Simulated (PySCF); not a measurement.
# C2H7AsBNO: NMR shifts, electronic excitations and K edges in gas and solvents, part 2 of 2

PySCF 2.14.0. Atoms count from 0. The steps go on from the part before.

**8. K-edge absorption: BHandHLYP/def2-SVPD+aug-pcX-1+pcseg-1**

The job: settings as JSON, then the geometry in Å.

```
{"job": {"kind": "xas", "xc": "BHandHLYP", "basis": {"default": "aug-pcX-1", "H": "pcseg-1", "As": "def2-SVPD"}}, "charge": 0, "multiplicity": 1}
C      1.666466    -0.964338    -0.406408
O      0.819825    -0.085768     0.301761
B      1.187777     1.125924     0.712249
As    -2.157253    -0.866739    -0.709404
C      0.117169     1.980420     1.444150
N     -0.660685     2.654238     1.978547
H      1.766863    -1.897260     0.166557
H      1.197174    -1.196878    -1.373216
H      2.661259    -0.521669    -0.570035
H      2.297218     1.567071     0.528508
H     -2.345334     0.451150     0.027662
H     -1.969217    -1.640600     0.588738
H     -3.656843    -1.147948    -0.736144
```

With the program's defaults for keys left out, this is: core-valence-separated TDA BHandHLYP/aug-pcX-1 H:pcseg-1 As:def2-SVPD, K edges, non-relativistic, gas phase.

The program printed:

```text
coarse grid: 50480 points
cycle   1  E = -2470.6067475973  dE = -3.929e-01  |g| = 5.922e-01  |ddm| = 3.648e+00
cycle   2  E = -2470.5527680467  dE =  5.398e-02  |g| = 8.274e-01  |ddm| = 1.123e+00
cycle   3  E = -2470.6798840518  dE = -1.271e-01  |g| = 9.870e-02  |ddm| = 6.368e-01
cycle   4  E = -2470.6809353030  dE = -1.051e-03  |g| = 7.326e-02  |ddm| = 1.100e-01
cycle   5  E = -2470.6819671999  dE = -1.032e-03  |g| = 1.156e-02  |ddm| = 5.727e-02
cycle   6  E = -2470.6819944628  dE = -2.726e-05  |g| = 2.336e-03  |ddm| = 1.112e-02
cycle   7  E = -2470.6819958299  dE = -1.367e-06  |g| = 5.831e-04  |ddm| = 2.745e-03
final grid: 106504 points
cycle   8  E = -2470.6819428512  dE = -1.165e-07  |g| = 5.207e-04  |ddm| = 2.052e-03
cycle   9  E = -2470.6819428227  dE =  2.851e-08  |g| = 7.198e-04  |ddm| = 8.652e-04
cycle  10  E = -2470.6819429287  dE = -1.060e-07  |g| = 1.339e-04  |ddm| = 5.249e-04
cycle  11  E = -2470.6819429339  dE = -5.150e-09  |g| = 4.309e-05  |ddm| = 1.169e-04
cycle  12  E = -2470.6819429356  dE = -1.744e-09  |g| = 2.011e-05  |ddm| = 1.029e-04
cycle  13  E = -2470.6819429357  dE = -1.219e-10  |g| = 5.943e-06  |ddm| = 2.410e-05
converged SCF energy = -2470.6819429357

B K edge
   eV          f      from atoms
  187.333   0.07829   B2
  191.770   0.01284   B2
  192.841   0.00356   B2
  193.135   0.00767   B2
  193.482   0.00067   B2
  193.515   0.00144   B2
  194.018   0.00514   B2
  194.164   0.01347   B2

C K edge
   eV          f      from atoms
  282.462   0.03209   C4
  283.231   0.06104   C4
  286.368   0.03651   C4
  286.511   0.00103   C0
  286.743   0.04583   C0
  286.980   0.00041   C4
  287.373   0.00138   C0
  287.612   0.00155   C4
  287.710   0.00104   C4
  287.923   0.03720   C0
  288.155   0.03979   C0
  288.188   0.00089   C4

N K edge
   eV          f      from atoms
  396.094   0.05985   N5
  397.324   0.06238   N5
  401.464   0.00020   N5
  402.049   0.00291   N5
  402.236   0.00021   N5
  402.344   0.00095   N5
  402.739   0.00194   N5
  402.983   0.00510   N5

O K edge
   eV          f      from atoms
  531.107   0.02571   O1
  534.291   0.01155   O1
  534.891   0.00979   O1
  535.800   0.00128   O1
  536.041   0.00979   O1
  536.129   0.00029   O1
  536.356   0.00529   O1
  536.392   0.00449   O1
```

Wall time 22 s (1 thread of Intel Xeon 6975P-C, shared host); peak memory 1 GiB.

**9. Comparing the runs: NMR shifts**

Shifts (ppm) of some atoms, chosen among heavy atoms and hydrogens apart, with basis size and wall time:

| run | C4 | C0 | H8 | H10 | O1 | As3 | N5 | functions | time |
| --- | --- | --- | --- | --- | --- | --- | --- | --- | --- |
| PBE0/pcSseg-1 in benzene | 130.7 | 63.8 | 4.07 | 2.83 | 228.5 | 18 | 350.3 | 161 | 14 s |
| PBE0/pcSseg-1 in methanol | 133.0 | 65.0 | 4.25 | 2.69 | 238.1 | 20 | 339.1 | 161 | 12 s |

The continuum's effect on the ground state:

| solvent | ε | polarisation energy (Eh) | μ (D) |
| --- | --- | --- | --- |
| benzene | 2.27 | -0.0047 | 5.13 |
| methanol | 32.61 | -0.0109 | 5.74 |

**10. Side by side: electronic excitations**

Excitations and ground-state properties, with basis size and wall time:

| run | lowest singlet (eV) | brightest (eV) | f | gap (eV) | α (Å³) | μ (D) | functions | time |
| --- | --- | --- | --- | --- | --- | --- | --- | --- |
| wB97X-D/def2-SVPD | 5.98 | 6.93 | 0.177 | 9.37 | 12.08 | 4.64 | 197 | 24 s |
| wB97X-D/def2-SVPD in benzene | 6.04 | 6.89 | 0.257 | 9.36 | 13.76 | 5.21 | 197 | 20 s |
| wB97X-D/def2-SVPD in methanol | 6.04 | 6.95 | 0.259 | 9.38 | 16.38 | 5.89 | 197 | 21 s |

The continuum's effect on the ground state:

| solvent | ε | polarisation energy (Eh) | μ (D) |
| --- | --- | --- | --- |
| benzene | 2.27 | -0.0048 | 5.21 |
| methanol | 32.61 | -0.0112 | 5.89 |

**11. Summary of results**

The summary covers parts 1 to 2.

| quantity | value |
| --- | --- |
| point group | C1 |
| rotational constants (main isotopes) | 2.35, 0.99, 0.71 GHz |
| 13C shifts against TMS (PBE0/pcSseg-1, benzene) | 130.7, 63.8 ppm |
| 1H shifts against TMS (PBE0/pcSseg-1, benzene) | 4.62, 4.39, 4.15, 4.07, 2.83, 2.54, 2.44 ppm |
| 17O shifts against H2O (PBE0/pcSseg-1, benzene) | 228.5 ppm |
| 11B shifts against BF3·OEt2 (PBE0/pcSseg-1, benzene) | 31.9 ppm |
| 75As shifts against AsH3 (PBE0/pcSseg-1, benzene) | 18 ppm |
| 15N shifts against NH3 (PBE0/pcSseg-1, benzene) | 350.3 ppm |
| lowest singlet (wB97X-D/def2-SVPD) | 5.98 eV (207 nm), f = 0.002 |
| brightest single state of those computed | state 5, 6.93 eV, f = 0.177 |
| B K edge | first line 187.33 eV, strongest 187.33 eV (f = 0.078) |
| C K edge | first line 282.46 eV, strongest 283.23 eV (f = 0.061) |
| N K edge | first line 396.09 eV, strongest 397.32 eV (f = 0.062) |
| range of the shift of N5 | 339.1 to 350.3 ppm |
| range of the lowest singlet | 5.98 to 6.04 eV |

**Reading.** Over 30 steps the energy fell by 0.229 eV; of the close pairs, B2–As3 changed most, 3.534 to 4.145 Å. No frequency check was run at this level, so the end point may be a saddle. The structure rearranged or came apart on optimisation; the results belong to the end geometry, not to the formula as drawn. Shifts at one fixed geometry are not the observed spectrum, which averages over the motion. The first singlet state (HOMO−1→LUMO 0.71, HOMO−4→LUMO 0.14) lies at 5.98 eV and is weak; of the 6 states computed, the strongest absorption comes from state 5 at 6.93 eV (the last state computed is bright too, and its partners may lie past the list). At the B edge the strongest single line lifts a 1s electron of B2 into LUMO (weight 0.85), and it is the first line. At the N edge the strongest single line lifts a 1s electron of N5 into several orbitals, led by LUMO+9 (weight 0.19), 1.2 eV above the first line. Absolute edge energies from this method are off by several eV; spacings are better. Across the 2 runs the shift of N5 moves most, between 339.1 (PBE0/pcSseg-1 in methanol) and 350.3 ppm (PBE0/pcSseg-1 in benzene). The continuum holds electrostatics alone: no hydrogen bonds to the solvent, and the gas-phase geometry is kept. Spin-orbit coupling is left out, which matters for shieldings and couplings at and beside the heavy atoms.
